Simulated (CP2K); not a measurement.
# BSiH3O2 (SMILES O[SiH]1BO1) at GFN1-xTB

Aim: the energy difference between two shapes of BSiH3O2 at GFN1-xTB, from 2 runs. 

Program for the calculation: CP2K 2026.2.

1 further run of the same task is left out (set aside as unsound or not needed).

## Step 1: Starting point

BSiH3O2: 7 atoms, total charge 0, spin state singlet. SMILES: `O[SiH]1BO1`. The coordinates come from a GFN2-xTB relaxation. This is one conformer, not always the lowest.

Bond lengths: O1–Si2 1.626 Å, Si2–B3 1.887 Å, Si2–O4 1.858 Å, B3–O4 1.303 Å, O1–H5 0.958 Å, Si2–H6 1.457 Å, B3–H7 1.158 Å. Some angles: O1–Si2–B3 118.1°, O1–Si2–O4 106.5°, B3–Si2–O4 40.7°, Si2–B3–O4 68.4°, Si2–O4–B3 70.9°, O1–Si2–H6 109.9°, B3–Si2–H6 122.8°, O4–Si2–H6 98.2°, Si2–O1–H5 121.6°, Si2–B3–H7 156.9°.

## Step 2: A single-point energy at GFN1-xTB

Input file mol.inp:

```
&FORCE_EVAL
    METHOD QS
    &DFT
        &QS
            METHOD XTB
            EPS_DEFAULT 1.0E-10
            &XTB
                GFN_TYPE TBLITE
                &TBLITE
                    METHOD GFN1
                &END TBLITE
                CHECK_ATOMIC_CHARGES F
            &END XTB
        &END QS
        &POISSON
            PERIODIC NONE
            POISSON_SOLVER ANALYTIC
        &END POISSON
        &SCF
            SCF_GUESS ATOMIC
            EPS_SCF 1.0E-06
            MAX_SCF 150
            ADDED_MOS 8
            &DIAGONALIZATION
                ALGORITHM STANDARD
            &END DIAGONALIZATION
            &MIXING
                METHOD DIRECT_P_MIXING
                ALPHA 0.4
            &END MIXING
            &SMEAR ON
                METHOD FERMI_DIRAC
                ELECTRONIC_TEMPERATURE [K] 300
            &END SMEAR
        &END SCF
        &PRINT
            &MOMENTS
                PERIODIC F
                REFERENCE COM
                MAX_MOMENT 1
            &END MOMENTS
            &MO ON
                ENERGIES T
                OCCUPATION_NUMBERS T
                NDIGITS 6
                &EACH
                    QS_SCF 0
                &END EACH
                ADD_LAST NUMERIC
            &END MO
            &HIRSHFELD OFF
            &END HIRSHFELD
        &END PRINT
    &END DFT
    &SUBSYS
        &CELL
            ABC 11.9 11 10.4
            PERIODIC NONE
        &END CELL
        &COORD
            O      4.923525     6.518205     4.008025
            Si     6.030785     6.320495     5.182425
            B      7.011695     4.708475     5.217725
            O      5.849285     4.574915     5.790975
            H      4.007165     6.268975     4.134215
            H      5.598255     7.007305     6.391975
            H      7.892835     3.992695     4.987995
        &END COORD
    &END SUBSYS
&END FORCE_EVAL

&GLOBAL
    PROJECT_NAME mol
    RUN_TYPE ENERGY
    PRINT_LEVEL MEDIUM
&END GLOBAL
```

On the command line:

```console
$ OMP_NUM_THREADS=1 cp2k.psmp -i mol.inp > mol.out 2>&1
```

Log:

```text
CP2K| version string:                                       CP2K version 2026.2
[...]
 GLOBAL| Method name                                                        CP2K
[...]
 GLOBAL| Run type                                                         ENERGY
[...]
                             - Atoms:                                          7
[...]
                             - Spherical basis functions:                     27
[...]
 Number of electrons:                                                         22
[...]
  *** SCF run converged in    16 steps ***
[...]
  Fermi energy:                                                -0.27286544965751
[...]
 TB_DIPOLE| Moment [Debye]          0.64957133       1.28435334      -0.54332608
 TB_DIPOLE| Derivative [a.u.]       0.00000000       0.00000000       0.00000000
[...]
 ENERGY| Total FORCE_EVAL ( QS ) energy [hartree]            -14.356696377499814
[...]
```

Run time: 0.4 s. Hardware: 1 thread of Arm Neoverse N1, shared host; peak memory 0.14 GiB.

## Step 3: The distorted shape at the same level

Input file mol.inp:

```
&FORCE_EVAL
  METHOD QS
  &DFT
    CHARGE 0
    MULTIPLICITY 1
    &QS
      METHOD XTB
      EPS_DEFAULT 1.0E-10
      &XTB
        GFN_TYPE TBLITE
        &TBLITE
          METHOD GFN1
        &END
        CHECK_ATOMIC_CHARGES F
      &END
    &END
    &POISSON
      PERIODIC NONE
      POISSON_SOLVER ANALYTIC
    &END
    &SCF
      SCF_GUESS ATOMIC
      EPS_SCF 1.0E-06
      MAX_SCF 150
      ADDED_MOS 8
      &DIAGONALIZATION
        ALGORITHM STANDARD
      &END
      &MIXING
        METHOD DIRECT_P_MIXING
        ALPHA 0.4
      &END
      &SMEAR ON
        METHOD FERMI_DIRAC
        ELECTRONIC_TEMPERATURE [K] 300
      &END
    &END
    &PRINT
      &MOMENTS
        PERIODIC F
        REFERENCE COM
        MAX_MOMENT 1
      &END
      &MO ON
        ENERGIES T
        OCCUPATION_NUMBERS T
        NDIGITS 6
        &EACH
          QS_SCF 0
        &END
        ADD_LAST NUMERIC
      &END
      &HIRSHFELD OFF
      &END
    &END
  &END
  &SUBSYS
    &CELL
      ABC [angstrom] 11.9 11 10.4
      PERIODIC NONE
    &END
    &COORD
      O      4.923525     6.518205     4.008025
      Si     6.067084     6.669605     5.060717
      B      7.011695     4.708475     5.217725
      O      5.849285     4.574915     5.790975
      H      4.007165     6.268975     4.134215
      H      5.598255     7.007305     6.391975
      H      7.892835     3.992695     4.987995
    &END
  &END
&END

&GLOBAL
  PROJECT mol
  RUN_TYPE ENERGY
  PRINT_LEVEL MEDIUM
&END
```

On the command line:

```console
$ OMP_NUM_THREADS=1 cp2k.psmp -i mol.inp -o mol.out
```

Log:

```text
CP2K| version string:                                       CP2K version 2026.2
[...]
 GLOBAL| Method name                                                        CP2K
[...]
 GLOBAL| Run type                                                         ENERGY
[...]
                             - Atoms:                                          7
[...]
                             - Spherical basis functions:                     27
[...]
 Number of electrons:                                                         22
[...]
  *** SCF run converged in    16 steps ***
[...]
  Fermi energy:                                                -0.29770664248692
[...]
 TB_DIPOLE| Moment [Debye]          0.75034736       2.04834456      -1.09194556
 TB_DIPOLE| Derivative [a.u.]       0.00000000       0.00000000       0.00000000
[...]
 ENERGY| Total FORCE_EVAL ( QS ) energy [hartree]            -14.330907956516969
[...]
```

Wall time 0.4 s (1 thread of Arm Neoverse N1, shared host); peak memory 0.14 GiB.

## Step 4: Results

Level: GFN1-xTB.

| quantity | value |
| --- | --- |
| first shape: total energy | -14.35670 Eh |
| first shape: dipole moment (from atomic charges alone) | 1.54 D |
| first shape: HOMO energy | -10.25 eV |
| first shape: LUMO energy | -6.53 eV |
| first shape: HOMO–LUMO gap | 3.72 eV |
| distorted shape: total energy | -14.33091 Eh |
| distorted shape: dipole moment (from atomic charges alone) | 2.44 D |
| distorted shape: HOMO energy | -10.00 eV |
| distorted shape: LUMO energy | -7.21 eV |
| distorted shape: HOMO–LUMO gap | 2.80 eV |
| energy change with the atoms displaced | 0.702 eV |

What this shows: With the atoms displaced the energy rises by 0.70 eV (16.2 kcal/mol). The first shape isn't relaxed at this level, so the change isn't measured from a minimum. The dipole (first shape) comes from point charges on the atoms alone, without atomic dipoles, so it is partial. The dipole (distorted shape) comes from point charges on the atoms alone, without atomic dipoles, so it is partial.
